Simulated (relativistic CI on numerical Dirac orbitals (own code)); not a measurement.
# Rf³⁺: one ion under different settings

Aim: see what numerical and physical settings do to the SCF, the total energy and the lowest levels of Rf³⁺.

Method: Dirac-Coulomb-Breit CI, KLI orbitals optimised for each configuration, model QED (radiative potential, 1s self-energy scaled to tabulated hydrogen-like ionisation energies), numerical settings as typed. Code: relativistic CI on numerical Dirac orbitals (own code) version 3.

## (1) What is computed

* ion: Rf³⁺ (Rf IV)
* nuclear charge: 104
* electrons: 101
* isotope: A = 267

## (2) Usual settings

The run's settings:

```ini
atom Rf  Z=104  charge=3  electrons=101
nucleus A=267  rms_radius_fm=5.9532
hamiltonian dirac-coulomb  breit=on  qed=on  c_scale=1
orbitals kli  potential=per-configuration
slater_scale 1
correlation none
mixing on
grid step=0.0125 r_max=80.9
scf mixing=0.4 start=green max_iterations=150 tolerance=2e-08 node_fill=0.05
configurations
  [Rn] 5f14 7s
  [Rn] 5f14 6d
  [Rn] 5f14 7p
  [Rn] 5f14 7d
  [Rn] 5f14 7f
end
```

Run with:

```sh
> python run_levels.py task.json out
```

The settings of every run stand in task.json; they run in order.

Main fields of the result record, rounded:

```text
{
  "status": "converged",
  "levels [i, E_cm, J2, conf, term, w_term, w_jj]": [
    [0, 0, 1, "7s", "2S", 1, 1],
    [1, 2343.4087, 3, "6d", "2D", 0.9999, 0.9999],
    [2, 9807.8976, 5, "6d", "2D", 1, 1],
    [3, 48905.983, 1, "7p", "2P*", 1, 1],
    [4, 70715.494, 3, "7p", "2P*", 1, 1],
    [5, 126304.14, 3, "7d", "2D", 0.9999, 0.9999],
    [6, 128923.19, 5, "7d", "2D", 1, 1],
    [7, 176695.27, 5, "7f", "2F*", 1, 1],
    [8, 176774.15, 7, "7f", "2F*", 1, 1]
  ],
  "total_energy [Ha]": -38588.866328,
  "n_levels_all": 9,
  "overlap": 2.53854e-11,
  "scf_iterations": [13, 15, 13, 13, 14],
  "orbital_energies [Ha]": {"1s": -5769.16, "2s": -1132.34, "2p1/2": -1098.65, "2p3/2": -835.043, "3s": -297.428, "3p1/2": -281.49, "3p3/2": -218.876, "3d3/2": -193.979, "3d5/2": -182.35, "4s": -81.9511, "4p1/2": -74.3956, "4p3/2": -57.0808, "4d3/2": -45.2617, "4d5/2": -42.2614, "4f5/2": -26.7128, "4f7/2": -25.8615, "5s": -20.1703, "5p1/2": -16.9692, "5p3/2": -12.3858, "5d3/2": -7.72177, "5d5/2": -7.05484, "5f5/2": -1.83443, "5f7/2": -1.72595, "6s": -3.95126, "6p1/2": -2.94412, "6p3/2": -2.17004, "7s": -1.12753},
  "configurations [conf, odd, states, E_av_Ha, breit_Ha, qed_Ha]": [
    ["7s", 0, 2, -38691.15912, 59.49, 42.8],
    ["6d", 0, 10, -38691.1254, 59.49, 42.8],
    ["7p", 1, 6, -38690.86867, 59.49, 42.8],
    ["7d", 0, 10, -38690.57402, 59.49, 42.8],
    ["7f", 1, 14, -38690.35123, 59.49, 42.8]
  ],
  "scf_steps of the first configuration [iteration, E_Ha, residual, outer_eigenvalue_Ha]": [
    [1, -38605.69807, 3.73, -2.052],
    [2, -38684.07358, 1.38, -1.374],
    [3, -38690.14431, 0.463, -1.185],
    [4, -38690.93658, 0.279, -1.164],
    [5, -38691.15489, 0.0708, -1.137],
    [6, -38691.15043, 0.0258, -1.125],
    [7, -38691.15713, 0.00699, -1.127],
    [8, -38691.15959, 0.00204, -1.128],
    [9, -38691.15915, 0.000124, -1.128],
    [10, -38691.15912, 1.6e-05, -1.128],
    [11, -38691.15912, 5.95e-07, -1.128],
    [12, -38691.15912, 3.23e-07, -1.128],
    [13, -38691.15912, 2.3e-09, -1.128]
  ]
}
```

Wall time 1.8 s (1 thread, shared host).

## (3) Tolerance 1e-06

Changes to the settings of step 2:

```diff
@@ -8,3 +8,3 @@
 grid step=0.0125 r_max=80.9
-scf mixing=0.4 start=green max_iterations=150 tolerance=2e-08 node_fill=0.05
+scf mixing=0.4 start=green max_iterations=150 tolerance=1e-06 node_fill=0.05
 configurations
```

Result record:

```text
{
  "status": "converged",
  "levels [i, E_cm, J2, conf, term, w_term]": [
    [0, 0, 1, "7s", "2S", 1],
    [1, 2343.4032, 3, "6d", "2D", 0.9999],
    [2, 9807.8916, 5, "6d", "2D", 1],
    [3, 48905.995, 1, "7p", "2P*", 1],
    [4, 70715.502, 3, "7p", "2P*", 1],
    [5, 126304.27, 3, "7d", "2D", 0.9999],
    [6, 128923.32, 5, "7d", "2D", 1],
    [7, 176695.21, 5, "7f", "2F*", 1],
    "... 1 more rows left out ..."
  ],
  "total_energy [Ha]": -38588.866328,
  "n_levels_all": 9,
  "overlap": 2.53886e-11,
  "scf_iterations": [11, 14, 11, 11, 11],
  "orbital_energies [Ha]": {"1s": -5769.16, "2s": -1132.34, "2p1/2": -1098.65, "2p3/2": -835.043, "3s": -297.428, "3p1/2": -281.49, "3p3/2": -218.876, "3d3/2": -193.979, "3d5/2": -182.35, "4s": -81.9511, "4p1/2": -74.3956, "4p3/2": -57.0808, "4d3/2": -45.2617, "4d5/2": -42.2614, "4f5/2": -26.7128, "4f7/2": -25.8615, "5s": -20.1703, "5p1/2": -16.9692, "5p3/2": -12.3858, "5d3/2": -7.72178, "5d5/2": -7.05484, "5f5/2": -1.83444, "5f7/2": -1.72595, "6s": -3.95126, "6p1/2": -2.94412, "6p3/2": -2.17004, "7s": -1.12753},
  "configurations [conf, odd, states, E_av_Ha, breit_Ha, qed_Ha]": [
    ["7s", 0, 2, -38691.15912, 59.49, 42.8],
    ["6d", 0, 10, -38691.1254, 59.49, 42.8],
    ["7p", 1, 6, -38690.86867, 59.49, 42.8],
    ["7d", 0, 10, -38690.57402, 59.49, 42.8],
    ["7f", 1, 14, -38690.35123, 59.49, 42.8]
  ],
  "scf_steps of the first configuration [iteration, E_Ha, residual, outer_eigenvalue_Ha]": [
    [1, -38605.69807, 3.73, -2.052],
    [2, -38684.07358, 1.38, -1.374],
    [3, -38690.14431, 0.463, -1.185],
    [4, -38690.93658, 0.279, -1.164],
    [5, -38691.15489, 0.0708, -1.137],
    [6, -38691.15043, 0.0258, -1.125],
    [7, -38691.15713, 0.00699, -1.127],
    [8, -38691.15959, 0.00204, -1.128],
    [9, -38691.15915, 0.000124, -1.128],
    [10, -38691.15912, 1.6e-05, -1.128],
    [11, -38691.15912, 5.95e-07, -1.128]
  ]
}
```

Run time: 1.2 s. Hardware: 1 thread, shared host.

## (4) QED terms off, potential mixing 0.9

The run's settings:

```ini
atom Rf  Z=104  charge=3  electrons=101
nucleus A=267  rms_radius_fm=5.9532
hamiltonian dirac-coulomb  breit=on  qed=off  c_scale=1
orbitals kli  potential=per-configuration
slater_scale 1
correlation none
mixing on
grid step=0.0125 r_max=80.9
scf mixing=0.9 start=green max_iterations=150 tolerance=2e-08 node_fill=0.05
configurations
  [Rn] 5f14 7s
  [Rn] 5f14 6d
  [Rn] 5f14 7p
  [Rn] 5f14 7d
  [Rn] 5f14 7f
end
```

Result record:

```text
{
  "status": "converged",
  "levels [i, E_cm, J2, conf, term, w_term]": [
    [0, 0, 1, "7s", "2S", 1],
    [1, 2724.798, 3, "6d", "2D", 0.9999],
    [2, 10167.989, 5, "6d", "2D", 1],
    [3, 49175.746, 1, "7p", "2P*", 1],
    [4, 70992.671, 3, "7p", "2P*", 1],
    [5, 126624.7, 3, "7d", "2D", 0.9999],
    [6, 129238.67, 5, "7d", "2D", 1],
    [7, 177007.08, 5, "7f", "2F*", 1],
    "... 1 more rows left out ..."
  ],
  "total_energy [Ha]": -38631.668299,
  "n_levels_all": 9,
  "overlap": 2.53881e-11,
  "scf_iterations": [14, 15, 13, 15, 20],
  "orbital_energies [Ha]": {"1s": -5769.16, "2s": -1132.34, "2p1/2": -1098.65, "2p3/2": -835.043, "3s": -297.428, "3p1/2": -281.49, "3p3/2": -218.876, "3d3/2": -193.979, "3d5/2": -182.35, "4s": -81.9511, "4p1/2": -74.3956, "4p3/2": -57.0808, "4d3/2": -45.2617, "4d5/2": -42.2614, "4f5/2": -26.7128, "4f7/2": -25.8615, "5s": -20.1703, "5p1/2": -16.9692, "5p3/2": -12.3858, "5d3/2": -7.72177, "5d5/2": -7.05484, "5f5/2": -1.83443, "5f7/2": -1.72595, "6s": -3.95126, "6p1/2": -2.94412, "6p3/2": -2.17004, "7s": -1.12753},
  "configurations [conf, odd, states, E_av_Ha, breit_Ha, qed_Ha]": [
    ["7s", 0, 2, -38691.15912, 59.49, 0],
    ["6d", 0, 10, -38691.1254, 59.49, 0],
    ["7p", 1, 6, -38690.86867, 59.49, 0],
    ["7d", 0, 10, -38690.57402, 59.49, 0],
    ["7f", 1, 14, -38690.35123, 59.49, 0]
  ],
  "scf_steps of the first configuration [iteration, E_Ha, residual, outer_eigenvalue_Ha]": [
    [1, -38605.69807, 3.73, -2.052],
    [2, -38541.93479, 6.65, -0.9195],
    [3, -38689.27015, 0.944, -2.026],
    [4, -38689.99762, 0.844, -1.63],
    [5, -38691.0518, 0.34, -1.355],
    [6, -38690.89376, 0.507, -1.498],
    [7, -38691.15205, 0.0294, -1.12],
    [8, -38691.15893, 0.00457, -1.124],
    [9, -38691.15922, 0.00141, -1.129],
    [10, -38691.15909, 0.000304, -1.127],
    [11, -38691.15912, 2.05e-06, -1.128],
    [12, -38691.15912, 3.9e-07, -1.128],
    [13, -38691.15912, 3.35e-08, -1.128],
    [14, -38691.15912, 6.35e-11, -1.128]
  ]
}
```

Wall time 1.4 s (1 thread, shared host).

## (5) Node fill 0.2, iteration limit 20, Breit term off

The run's settings:

```ini
atom Rf  Z=104  charge=3  electrons=101
nucleus A=267  rms_radius_fm=5.9532
hamiltonian dirac-coulomb  breit=off  qed=on  c_scale=1
orbitals kli  potential=per-configuration
slater_scale 1
correlation none
mixing on
grid step=0.0125 r_max=80.9
scf mixing=0.4 start=green max_iterations=20 tolerance=2e-08 node_fill=0.2
configurations
  [Rn] 5f14 7s
  [Rn] 5f14 6d
  [Rn] 5f14 7p
  [Rn] 5f14 7d
  [Rn] 5f14 7f
end
```

Result record:

```text
{
  "status": "converged",
  "levels [i, E_cm, J2, conf, term, w_term]": [
    [0, 0, 1, "7s", "2S", 1],
    [1, 2088.7341, 3, "6d", "2D", 0.9999],
    [2, 10134.08, 5, "6d", "2D", 0.9997],
    [3, 48338.945, 1, "7p", "2P*", 1],
    [4, 70801.879, 3, "7p", "2P*", 1],
    [5, 126478.54, 3, "7d", "2D", 0.9999],
    [6, 129124.11, 5, "7d", "2D", 0.9997],
    [7, 176726.75, 5, "7f", "2F*", 1],
    "... 1 more rows left out ..."
  ],
  "total_energy [Ha]": -38648.316904,
  "n_levels_all": 9,
  "overlap": 2.37262e-11,
  "scf_iterations": [13, 14, 13, 13, 13],
  "orbital_energies [Ha]": {"1s": -5766.96, "2s": -1131.09, "2p1/2": -1097.26, "2p3/2": -833.867, "3s": -296.84, "3p1/2": -280.857, "3p3/2": -218.328, "3d3/2": -193.376, "3d5/2": -181.779, "4s": -81.6873, "4p1/2": -74.1169, "4p3/2": -56.8401, "4d3/2": -45.0113, "4d5/2": -42.0231, "4f5/2": -26.4774, "4f7/2": -25.6317, "5s": -20.0818, "5p1/2": -16.8802, "5p3/2": -12.3242, "5d3/2": -7.66335, "5d5/2": -7.00091, "5f5/2": -1.79578, "5f7/2": -1.68885, "6s": -3.91827, "6p1/2": -2.9143, "6p3/2": -2.14895, "7s": -1.1184},
  "configurations [conf, odd, states, E_av_Ha, breit_Ha, qed_Ha]": [
    ["7s", 0, 2, -38691.10711, 0, 42.79],
    ["6d", 0, 10, -38691.07381, 0, 42.79],
    ["7p", 1, 6, -38690.81739, 0, 42.79],
    ["7d", 0, 10, -38690.52231, 0, 42.79],
    ["7f", 1, 14, -38690.30024, 0, 42.79]
  ],
  "scf_steps of the first configuration [iteration, E_Ha, residual, outer_eigenvalue_Ha]": [
    [1, -38605.69807, 3.81, -2.052],
    [2, -38684.61327, 1.4, -1.368],
    [3, -38690.06497, 0.47, -1.178],
    [4, -38691.0222, 0.289, -1.156],
    [5, -38691.12748, 0.0753, -1.128],
    [6, -38691.08763, 0.0271, -1.116],
    [7, -38691.10262, 0.0068, -1.118],
    [8, -38691.10843, 0.0022, -1.119],
    [9, -38691.10717, 0.000105, -1.118],
    [10, -38691.1071, 1.75e-05, -1.118],
    [11, -38691.10711, 5.96e-07, -1.118],
    [12, -38691.10711, 2.59e-07, -1.118],
    [13, -38691.10711, 5.48e-09, -1.118]
  ]
}
```

Wall time 1.1 s (1 thread, shared host).

(Part 1 of 2 ends here.)
